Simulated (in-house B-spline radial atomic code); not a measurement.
# Excited states and polarisability of Ds⁸⁰⁺ by several methods

Aim: excitation energies, oscillator strengths, polarisability and C6 of Ds⁸⁰⁺ by linear response on several mean fields, with the cost of each.

Program: in-house B-spline radial atomic code version 1. Level of theory: linear response of a closed shell, each method with its own adiabatic kernel; spin-free one-electron X2C, finite nucleus; B-spline basis; no spin-orbit coupling, no double excitations; only terms of natural parity, (−1)^L, with L up to 3 are computed. These are calculated values, not measurements, unless marked.

### 1 Starting point

| Quantity | Value |
| --- | --- |
| element | darmstadtium (Z = 110) |
| charge | +80 |
| configuration | [Ar] 3d10 4s2 |
| runs | TDHF; PBE; B3LYP; BLYP; ωB97X; PBE0 |

The outer shells:

Ds⁸⁰⁺
```
[Ar] core
3d [↑↓][↑↓][↑↓][↑↓][↑↓]
4s [↑↓]
```

Rows of excitations, here in order of energy, give L, multiplicity, 0 for full response or 1 for Tamm-Dancoff, hole, particle, weight of that channel, energy (hartree) and multipole strength; threshold is minus the highest occupied level of the method. polarisability lists the dipole (1), quadrupole (2) and octupole (3) values; f_sum adds the dipole strengths of the shells that respond, at most the outer three principal shells; real and imaginary give α at real and imaginary frequencies.

### 2 TDHF

Settings, as recorded:

```ini
Z = 110
electrons = 30.0
configuration = [Ar] 3d10 4s2
hamiltonian = x2c
method = hf
box_radius = 1.79
rms_radius = 6.0522139476378785
intervals = 61
```

Started as:

```sh
python run_td.py task.json out
```

The settings of every run stand in task.json; they run in order.

Results of the run (chosen fields of its result record, rounded):

```text
{
  "status": "converged",
  "c6 [hartree bohr^6]": 0.0001460857,
  "f_sum": 26.7513,
  "imaginary [hartree, bohr^3]": {
    "u": [0.0, 21.9, 51.0, 87.5, 146.0, 219.0, 328.0, 510.0, 729.0, 1090.0, 1820.0, 3640.0],
    "alpha": [0.00217149, 0.00156906, 0.000807335, 0.000474059, 0.000293031, 0.000194822, 0.000120062, 6.38638e-05, 3.59747e-05, 1.80119e-05, 7.12167e-06, 1.91878e-06]
  },
  "real [hartree, bohr^3]": {"omega": [3.2, 8.01, 12.8, 17.6, 22.4, 25.6, 28.8], "alpha": [0.00219053, 0.00229744, 0.00253019, 0.00298745, 0.0039762, 0.00550386, 0.0101193]},
  "excitations": [
    [1, 3, 0, "4s", "4p", 1.0, 30.362, 0.0],
    [1, 3, 1, "4s", "4p", 1.0, 30.3755, 0.0],
    [1, 1, 0, "4s", "4p", 1.0, 32.0317, 1.9316],
    [1, 1, 1, "4s", "4p", 1.0, 32.0693, 2.0196],
    [2, 3, 0, "4s", "4d", 1.0, 53.4311, 0.0],
    [2, 3, 1, "4s", "4d", 1.0, 53.4334, 0.0],
    [2, 1, 0, "4s", "4d", 1.0, 54.2061, 0.1319],
    [2, 1, 1, "4s", "4d", 1.0, 54.2115, 0.13334],
    [3, 3, 0, "4s", "4f", 1.0, 67.7123, 0.0],
    [3, 3, 1, "4s", "4f", 1.0, 67.7154, 0.0],
    [3, 1, 0, "4s", "4f", 1.0, 68.1247, 0.0062742],
    [3, 1, 1, "4s", "4f", 1.0, 68.1267, 0.0062931],
    [0, 3, 0, "4s", "5s", 1.0, 112.697, 0.0],
    [0, 3, 1, "4s", "5s", 1.0, 112.697, 0.0],
    [0, 1, 0, "4s", "5s", 1.0, 113.174, 0.0],
    [0, 1, 1, "4s", "5s", 1.0, 113.18, 0.0],
    [1, 3, 0, "4s", "5p", 1.0, 127.711, 0.0],
    [1, 3, 1, "4s", "5p", 1.0, 127.712, 0.0],
    [1, 1, 0, "4s", "5p", 1.0, 127.919, 0.1602],
    [1, 1, 1, "4s", "5p", 1.0, 127.923, 0.15285],
    [2, 3, 0, "4s", "5d", 1.0, 138.741, 0.0],
    [2, 3, 1, "4s", "5d", 1.0, 138.741, 0.0],
    [2, 1, 0, "4s", "5d", 1.0, 138.85, 0.050063],
    [2, 1, 1, "4s", "5d", 1.0, 138.851, 0.049862],
    [3, 3, 0, "4s", "5f", 1.0, 145.351, 0.0],
    [3, 3, 1, "4s", "5f", 1.0, 145.351, 0.0],
    [3, 1, 0, "4s", "5f", 1.0, 145.413, 0.014684],
    [3, 1, 1, "4s", "5f", 1.0, 145.413, 0.014698],
    [0, 3, 0, "4s", "6s", 1.0, 169.234, 0.0],
    [0, 3, 1, "4s", "6s", 1.0, 169.234, 0.0],
    "... 66 more rows left out ..."
  ],
  "polarisability [au]": {"1": 0.002171488, "2": 5.331366e-05, "3": 2.260544e-06},
  "threshold [hartree]": 281.3855,
  "highest [hartree]": ["4s", -281.3855],
  "lowest_empty [hartree]": -247.0022,
  "responding_from_n": 2,
  "orbital_gaps [hartree]": {"4s-5s": 115.6439, "4s-4p": 34.38329, "4s-4d": 57.44422, "4s-4f": 71.9186}
}
```

Wall time 1.5 s (1 thread of Arm Neoverse N1, shared host); peak memory 0.19 GiB.

The first dipole-allowed state is 4s→4p ¹P, 871.63 eV (f = 1.93). Without spin-orbit coupling the levels of so heavy an atom are a model. α = 0.002171 bohr³.

The same in eV, as far as full and Tamm-Dancoff orders agree and the box is not felt:

```tsv
state	weight	full (eV)	Tamm-Dancoff (eV)	f
4s→4p ³P	1.00	826.19	826.56	-
4s→4p ¹P	1.00	871.63	872.65	1.93
4s→4d ³D	1.00	1453.9	1454.0	-
4s→4d ¹D	1.00	1475.0	1475.2	-
4s→4f ³F	1.00	1842.5	1842.6	-
4s→4f ¹F	1.00	1853.8	1853.8	-
4s→5s ³S	1.00	3066.6	3066.6	-
4s→5s ¹S	1.00	3079.6	3079.8	-
4s→5p ³P	1.00	3475.2	3475.2	-
4s→5p ¹P	1.00	3480.9	3481.0	0.160
4s→5d ³D	1.00	3775.3	3775.3	-
4s→5d ¹D	1.00	3778.3	3778.3	-
4s→5f ³F	1.00	3955.2	3955.2	-
4s→5f ¹F	1.00	3956.9	3956.9	-
```

### 3 PBE

The settings differ from step 2 so:

```diff
@@ -4,3 +4,3 @@
 hamiltonian = x2c
-method = hf
+method = pbe,pbe
 box_radius = 1.79
```

Main fields:

```text
{
  "status": "converged",
  "c6 [hartree bohr^6]": 0.0001419689,
  "f_sum": 26.7511,
  "excitations": [
    [1, 3, 0, "4s", "4p", 1.0, 30.8319, 0.0],
    [1, 3, 1, "4s", "4p", 1.0, 30.835, 0.0],
    [1, 1, 0, "4s", "4p", 1.0, 32.4543, 1.927],
    [1, 1, 1, "4s", "4p", 1.0, 32.5038, 2.0396],
    [2, 3, 0, "4s", "4d", 1.0, 53.3542, 0.0],
    [2, 3, 1, "4s", "4d", 1.0, 53.3564, 0.0],
    [2, 1, 0, "4s", "4d", 1.0, 54.109, 0.13102],
    [2, 1, 1, "4s", "4d", 1.0, 54.1129, 0.13223],
    [3, 3, 0, "4s", "4f", 1.0, 67.6648, 0.0],
    [3, 3, 1, "4s", "4f", 1.0, 67.6671, 0.0],
    [3, 1, 0, "4s", "4f", 1.0, 68.0635, 0.0062597],
    [3, 1, 1, "4s", "4f", 1.0, 68.0638, 0.0062593],
    [0, 3, 0, "4s", "5s", 1.0, 112.859, 0.0],
    [0, 3, 1, "4s", "5s", 1.0, 112.859, 0.0],
    [0, 1, 0, "4s", "5s", 1.0, 113.324, 0.0],
    [0, 1, 1, "4s", "5s", 1.0, 113.332, 0.0],
    "... 80 more rows left out ..."
  ],
  "polarisability [au]": {"1": 0.00211996, "2": 5.323304e-05, "3": 2.256457e-06},
  "threshold [hartree]": 280.1108,
  "highest [hartree]": ["4s", -280.1108],
  "lowest_empty [hartree]": -248.8774,
  "orbital_gaps [hartree]": {"4s-5s": 112.9889, "4s-4p": 31.23349, "4s-4d": 53.77562, "4s-4f": 68.0812}
}
```

Wall time 1.2 s (1 thread of Arm Neoverse N1, shared host); peak memory 0.19 GiB.

Lowest ¹P state: 4s→4p ¹P at 883.13 eV, oscillator strength 1.93. Without spin-orbit coupling the levels of so heavy an atom are a model. α = 0.002120 bohr³.

### 4 B3LYP

The settings differ from step 3 so:

```diff
@@ -4,3 +4,3 @@
 hamiltonian = x2c
-method = pbe,pbe
+method = b3lyp
 box_radius = 1.79
```

Main fields:

```text
{
  "status": "converged",
  "c6 [hartree bohr^6]": 0.0001430306,
  "f_sum": 26.7512,
  "excitations": [
    [1, 3, 0, "4s", "4p", 1.0, 30.6462, 0.0],
    [1, 3, 1, "4s", "4p", 1.0, 30.6522, 0.0],
    [1, 1, 0, "4s", "4p", 1.0, 32.3383, 1.9276],
    [1, 1, 1, "4s", "4p", 1.0, 32.3838, 2.0331],
    [2, 3, 0, "4s", "4d", 1.0, 53.272, 0.0],
    [2, 3, 1, "4s", "4d", 1.0, 53.2749, 0.0],
    [2, 1, 0, "4s", "4d", 1.0, 54.0946, 0.13114],
    [2, 1, 1, "4s", "4d", 1.0, 54.0986, 0.13232],
    [3, 3, 0, "4s", "4f", 1.0, 67.6247, 0.0],
    [3, 3, 1, "4s", "4f", 1.0, 67.6271, 0.0],
    [3, 1, 0, "4s", "4f", 1.0, 68.0646, 0.0062627],
    [3, 1, 1, "4s", "4f", 1.0, 68.0649, 0.0062651],
    "... 84 more rows left out ..."
  ],
  "polarisability [au]": {"1": 0.00213338, "2": 5.328686e-05, "3": 2.257594e-06},
  "threshold [hartree]": 280.4091,
  "highest [hartree]": ["4s", -280.4091],
  "lowest_empty [hartree]": -248.5425,
  "orbital_gaps [hartree]": {"4s-5s": 113.1514, "4s-4p": 31.86667, "4s-4d": 54.50667, "4s-4f": 68.85178}
}
```

It took 1.8 s on 1 thread of Arm Neoverse N1, shared host; peak memory 0.19 GiB.

Lowest ¹P state: 4s→4p ¹P at 879.97 eV, oscillator strength 1.93. Without spin-orbit coupling the levels of so heavy an atom are a model. α = 0.002133 bohr³.

### 5 BLYP

The settings differ from step 4 so:

```diff
@@ -4,3 +4,3 @@
 hamiltonian = x2c
-method = b3lyp
+method = b88,lyp
 box_radius = 1.79
```

Main fields:

```text
{
  "status": "converged",
  "c6 [hartree bohr^6]": 0.0001422695,
  "f_sum": 26.751,
  "excitations": [
    [1, 3, 0, "4s", "4p", 1.0, 30.7124, 0.0],
    [1, 3, 1, "4s", "4p", 1.0, 30.7175, 0.0],
    [1, 1, 0, "4s", "4p", 1.0, 32.4211, 1.927],
    [1, 1, 1, "4s", "4p", 1.0, 32.4692, 2.0369],
    [2, 3, 0, "4s", "4d", 1.0, 53.228, 0.0],
    [2, 3, 1, "4s", "4d", 1.0, 53.2315, 0.0],
    [2, 1, 0, "4s", "4d", 1.0, 54.073, 0.13099],
    [2, 1, 1, "4s", "4d", 1.0, 54.0768, 0.13209],
    [3, 3, 0, "4s", "4f", 1.0, 67.5955, 0.0],
    [3, 3, 1, "4s", "4f", 1.0, 67.5984, 0.0],
    [3, 1, 0, "4s", "4f", 1.0, 68.0506, 0.0062623],
    [3, 1, 1, "4s", "4f", 1.0, 68.0509, 0.0062594],
    "... 84 more rows left out ..."
  ],
  "polarisability [au]": {"1": 0.00212371, "2": 5.32797e-05, "3": 2.257274e-06},
  "threshold [hartree]": 280.1443,
  "highest [hartree]": ["4s", -280.1443],
  "lowest_empty [hartree]": -248.9018,
  "orbital_gaps [hartree]": {"4s-5s": 112.5216, "4s-4p": 31.24254, "4s-4d": 53.78072, "4s-4f": 68.0941}
}
```

It took 1.2 s on 1 thread of Arm Neoverse N1, shared host; peak memory 0.19 GiB.

Lowest ¹P state: 4s→4p ¹P at 882.22 eV, oscillator strength 1.93. Without spin-orbit coupling the levels of so heavy an atom are a model. α = 0.002124 bohr³.

### 6 ωB97X

The settings differ from step 5 so:

```diff
@@ -4,3 +4,3 @@
 hamiltonian = x2c
-method = b88,lyp
+method = wb97x
 box_radius = 1.79
```

Main fields:

```text
{
  "status": "converged",
  "c6 [hartree bohr^6]": 0.0001454408,
  "f_sum": 26.751,
  "excitations": [
    [1, 3, 0, "4s", "4p", 1.0, 30.509, 0.0],
    [1, 3, 1, "4s", "4p", 1.0, 30.5233, 0.0],
    [1, 1, 0, "4s", "4p", 1.0, 32.0878, 1.9282],
    [1, 1, 1, "4s", "4p", 1.0, 32.1291, 2.0109],
    [2, 3, 0, "4s", "4d", 1.0, 53.1021, 0.0],
    [2, 3, 1, "4s", "4d", 1.0, 53.1117, 0.0],
    [2, 1, 0, "4s", "4d", 1.0, 53.7982, 0.13096],
    [2, 1, 1, "4s", "4d", 1.0, 53.806, 0.13096],
    "... 88 more rows left out ..."
  ],
  "polarisability [au]": {"1": 0.002162845, "2": 5.368841e-05, "3": 2.261022e-06},
  "threshold [hartree]": 280.4615,
  "highest [hartree]": ["4s", -280.4615],
  "lowest_empty [hartree]": -248.3501,
  "orbital_gaps [hartree]": {"4s-5s": 113.9705, "4s-4p": 32.11138, "4s-4d": 54.74587, "4s-4f": 68.99448}
}
```

It took 2.1 s on 1 thread of Arm Neoverse N1, shared host; peak memory 0.19 GiB.

Lowest ¹P state: 4s→4p ¹P at 873.15 eV, oscillator strength 1.93. Without spin-orbit coupling the levels of so heavy an atom are a model. α = 0.002163 bohr³.

### 7 PBE0

The settings differ from step 6 so:

```diff
@@ -4,3 +4,3 @@
 hamiltonian = x2c
-method = wb97x
+method = pbe0
 box_radius = 1.79
```

Main fields:

```text
{
  "status": "converged",
  "c6 [hartree bohr^6]": 0.0001430071,
  "f_sum": 26.7511,
  "excitations": [
    [1, 3, 0, "4s", "4p", 1.0, 30.7174, 0.0],
    [1, 3, 1, "4s", "4p", 1.0, 30.7222, 0.0],
    [1, 1, 0, "4s", "4p", 1.0, 32.3456, 1.9282],
    [1, 1, 1, "4s", "4p", 1.0, 32.3912, 2.0343],
    [2, 3, 0, "4s", "4d", 1.0, 53.376, 0.0],
    [2, 3, 1, "4s", "4d", 1.0, 53.3782, 0.0],
    [2, 1, 0, "4s", "4d", 1.0, 54.1305, 0.13124],
    [2, 1, 1, "4s", "4d", 1.0, 54.1347, 0.13249],
    [3, 3, 0, "4s", "4f", 1.0, 67.6753, 0.0],
    [3, 3, 1, "4s", "4f", 1.0, 67.6774, 0.0],
    [3, 1, 0, "4s", "4f", 1.0, 68.0736, 0.0062619],
    [3, 1, 1, "4s", "4f", 1.0, 68.0739, 0.0062658],
    "... 84 more rows left out ..."
  ],
  "polarisability [au]": {"1": 0.002133007, "2": 5.325456e-05, "3": 2.257273e-06},
  "threshold [hartree]": 280.4418,
  "highest [hartree]": ["4s", -280.4418],
  "lowest_empty [hartree]": -248.4174,
  "orbital_gaps [hartree]": {"4s-5s": 113.6632, "4s-4p": 32.02439, "4s-4d": 54.69707, "4s-4f": 69.04001}
}
```

It took 1.8 s on 1 thread of Arm Neoverse N1, shared host; peak memory 0.19 GiB.

Lowest ¹P state: 4s→4p ¹P at 880.17 eV, oscillator strength 1.93. Without spin-orbit coupling the levels of so heavy an atom are a model. α = 0.002133 bohr³.

### 8 Results

| run | threshold (eV) | 4s→4p ¹P (eV) | 4s→4p ³P, Tamm-Dancoff (eV) | α (bohr³) | C6 (hartree bohr⁶) | time |
| --- | --- | --- | --- | --- | --- | --- |
| TDHF | 7656.9 | 871.63 | 826.56 | 0.002171 | 0.0001461 | 1.5 s |
| PBE | 7622.2 | 883.13 | 839.06 | 0.002120 | 0.0001420 | 1.2 s |
| B3LYP | 7630.3 | 879.97 | 834.09 | 0.002133 | 0.0001430 | 1.8 s |
| BLYP | 7623.1 | 882.22 | 835.87 | 0.002124 | 0.0001423 | 1.2 s |
| ωB97X | 7631.7 | 873.15 | 830.58 | 0.002163 | 0.0001454 | 2.1 s |
| PBE0 | 7631.2 | 880.17 | 835.99 | 0.002133 | 0.0001430 | 1.8 s |

**Reading.** α runs from 0.00212 (PBE) to 0.00217 bohr³ (TDHF). The semilocal functionals put the threshold at 7622.2 to 7623.1 eV, under Hartree-Fock's 7656.9 eV, through self-interaction. The dearest run, ωB97X, took 1.8 times as long as PBE. Spin-orbit coupling, absent here, splits and mixes these terms strongly in an ion this highly charged, so they need not match single real levels.
